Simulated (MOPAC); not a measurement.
**TiHCl3O (SMILES [OH][Ti]([Cl])([Cl])[Cl]) at PM6-D3H4 (COSMO water)**

Aim: the energy change on altering one bond length of TiHCl3O at PM6-D3H4 (COSMO water), from 2 runs. 

The calculation is run with MOPAC 23.2.5.

7 further runs of the same task are left out: 1 that didn't finish, 6 set aside as unsound or not needed.

### Step 1. Starting point

TiHCl3O: 6 atoms, total charge 0, spin state singlet. As SMILES, `[OH][Ti]([Cl])([Cl])[Cl]`. Geometry: a GFN2-xTB relaxation, a rough one for these elements and not checked as a minimum.

Bond lengths: O1–Ti2 1.667 Å, Ti2–Cl3 2.127 Å, Ti2–Cl4 2.126 Å, Ti2–Cl5 2.127 Å, O1–H6 0.959 Å. Angles: O1–Ti2–Cl3 114.8°, O1–Ti2–Cl4 114.7°, O1–Ti2–Cl5 114.8°, Cl3–Ti2–Cl4 103.6°, Cl3–Ti2–Cl5 103.7°, Cl4–Ti2–Cl5 103.7°, Ti2–O1–H6 179.9°.

### Step 2. A single-point energy at PM6-D3H4 (COSMO water)

File cl3hoti.mop:

```
PM6-D3H4 CHARGE=0 MULLIK 1SCF DISP EPS=78.4 AUX(PRECISION=9) THREADS=1
Cl3HOTi, PM6-D3H4
[OH][Ti]([Cl])([Cl])[Cl]
O     -0.763530     0.597080     1.005580
Ti     0.147500    -0.114940    -0.194810
Cl     1.690950    -1.401060     0.502600
Cl    -0.954700    -1.337750    -1.540480
Cl     1.166110     1.248370    -1.469890
H     -1.286340     1.008300     1.697000
```

The run is started by

```
$ mopac cl3hoti.mop
```

cl3hoti.out, cut to the lines that bear on the results:

```text
MOPAC v23.2.5
PM6-D3H4 CALCULATION RESULTS
[...]
           Empirical Formula: H O Ti Cl3  =     6 atoms
      MOLECULAR POINT GROUP   :   C3v
[...]
     SCF FIELD WAS ACHIEVED
[...]
                              SUM =       -215.40556 KCAL/MOL = FINAL HEAT OF FORMATION
          VAN DER WAALS AREA      =        140.16 SQUARE ANGSTROMS
          TOTAL ENERGY            =      -1143.37307 EV
          ELECTRONIC ENERGY       =       -705.39173 EV
          CORE-CORE REPULSION     =       -437.98134 EV
          DIELECTRIC ENERGY       =         -0.36873 EV
          COSMO AREA              =        140.16 SQUARE ANGSTROMS
          COSMO VOLUME            =        135.40 CUBIC ANGSTROMS
          IONIZATION POTENTIAL    =         11.485237 EV
          HOMO LUMO ENERGIES (EV) =        -11.485 -2.500
          NO. OF FILLED LEVELS    =         16
[...]
                             CARTESIAN COORDINATES
   1    O       -0.763530000     0.597080000     1.005580000
   2   Ti        0.147500000    -0.114940000    -0.194810000
   3   Cl        1.690950000    -1.401060000     0.502600000
   4   Cl       -0.954700000    -1.337750000    -1.540480000
   5   Cl        1.166110000     1.248370000    -1.469890000
   6    H       -1.286340000     1.008300000     1.697000000
           Empirical Formula: H O Ti Cl3  =     6 atoms
      MOLECULAR POINT GROUP   :   C3v
[...]
              NET ATOMIC CHARGES AND DIPOLE CONTRIBUTIONS
  ATOM NO.   TYPE          CHARGE      No. of ELECS.   s-Pop       p-Pop       d-Pop
    1          O          -0.345201        6.3452     1.60164     4.74356
    2         Ti           0.560963        3.4390     0.03490     0.79084     2.61329
    3         Cl          -0.207500        7.2075     1.99109     5.21485     0.00156
    4         Cl          -0.207261        7.2073     1.99109     5.21461     0.00156
    5         Cl          -0.207301        7.2073     1.99109     5.21465     0.00156
    6          H           0.406299        0.5937     0.59370
 DIPOLE           X         Y         Z       TOTAL
 POINT-CHG.    -2.743     2.153     3.616     5.023
 HYBRID         0.019    -0.013    -0.025     0.034
 SUM           -2.724     2.140     3.591     4.989
[...]
 * JOB ENDED NORMALLY *
[...]
```

Wall time 0.04 s (1 thread of Intel Xeon 6975P-C (Granite Rapids), shared host).

### Step 3. The distorted shape

File calc.mop:

```
PM6-D3H4 DISP 1SCF EPS=78.4 MULLIK THREADS=1 AUX(PRECISION=6)
Cl3HOTi

O     -0.661740     0.733316     0.878161
Ti     0.249290     0.021296    -0.322229
Cl     1.792740    -1.264824     0.375181
Cl    -0.852910    -1.201514    -1.667899
Cl     1.166110     1.248370    -1.469890
H     -1.184550     1.144536     1.569581
```

The run is started by

```
$ mopac calc.mop
```

calc.out, cut to the lines that bear on the results:

```text
MOPAC v23.2.5
PM6-D3H4 CALCULATION RESULTS
[...]
           Empirical Formula: H O Ti Cl3  =     6 atoms
      MOLECULAR POINT GROUP   :   Cs
[...]
     SCF FIELD WAS ACHIEVED
[...]
                              SUM =       -204.69114 KCAL/MOL = FINAL HEAT OF FORMATION
          VAN DER WAALS AREA      =        137.12 SQUARE ANGSTROMS
          TOTAL ENERGY            =      -1142.90965 EV
          ELECTRONIC ENERGY       =       -723.50271 EV
          CORE-CORE REPULSION     =       -419.40694 EV
          DIELECTRIC ENERGY       =         -0.33480 EV
          COSMO AREA              =        137.12 SQUARE ANGSTROMS
          COSMO VOLUME            =        132.25 CUBIC ANGSTROMS
          IONIZATION POTENTIAL    =         11.491897 EV
          HOMO LUMO ENERGIES (EV) =        -11.492 -2.489
          NO. OF FILLED LEVELS    =         16
[...]
                             CARTESIAN COORDINATES
   1    O       -0.661740000     0.733316000     0.878161000
   2   Ti        0.249290000     0.021296000    -0.322229000
   3   Cl        1.792740000    -1.264824000     0.375181000
   4   Cl       -0.852910000    -1.201514000    -1.667899000
   5   Cl        1.166110000     1.248370000    -1.469890000
   6    H       -1.184550000     1.144536000     1.569581000
           Empirical Formula: H O Ti Cl3  =     6 atoms
      MOLECULAR POINT GROUP   :   Cs
[...]
              NET ATOMIC CHARGES AND DIPOLE CONTRIBUTIONS
  ATOM NO.   TYPE          CHARGE      No. of ELECS.   s-Pop       p-Pop       d-Pop
    1          O          -0.372081        6.3721     1.59970     4.77238
    2         Ti           0.418554        3.5814     0.04647     0.81234     2.72263
    3         Cl          -0.235789        7.2358     1.99117     5.24293     0.00169
    4         Cl          -0.234196        7.2342     1.99116     5.24135     0.00169
    5         Cl           0.018261        6.9817     1.98701     4.99246     0.00227
    6          H           0.405251        0.5947     0.59475
 DIPOLE           X         Y         Z       TOTAL
 POINT-CHG.    -1.591     3.854     2.160     4.695
 HYBRID        -0.210    -0.325     0.267     0.470
 SUM           -1.801     3.529     2.427     4.646
[...]
 * JOB ENDED NORMALLY *
[...]
```

Run time: 0.04 s. Hardware: 1 thread of Intel Xeon 6975P-C (Granite Rapids), shared host.

### Step 4. Outcome

Level: PM6-D3H4 (COSMO water).

```
                                                           quantity            value
                                          first shape: total energy     -42.01819 Eh
                                         first shape: dipole moment           4.99 D
                                           first shape: HOMO energy        -11.48 eV
                                           first shape: LUMO energy         -2.50 eV
                                         first shape: HOMO–LUMO gap          8.98 eV
                                     first shape: dispersion energy     -1.32 kJ/mol
                                     first shape: heat of formation  -215.4 kcal/mol
                                      distorted shape: total energy     -42.00115 Eh
                                     distorted shape: dipole moment           4.65 D
                                       distorted shape: HOMO energy        -11.49 eV
                                       distorted shape: LUMO energy         -2.49 eV
                                     distorted shape: HOMO–LUMO gap          9.00 eV
                                 distorted shape: dispersion energy     -1.20 kJ/mol
                                 distorted shape: heat of formation  -204.7 kcal/mol
energy change with the Ti2–Cl5 bond shortened from 2.127 to 1.914 Å         0.465 eV
```

With the Ti2–Cl5 bond shortened from 2.127 to 1.914 Å the energy rises by 0.46 eV (44.8 kJ/mol). The first shape isn't relaxed at this level, so the change isn't measured from a minimum. Mulliken charges (first shape) run from -0.44 on O1 to +1.31 on Ti2. Mulliken charges (distorted shape) run from -0.46 on O1 to +1.22 on Ti2.
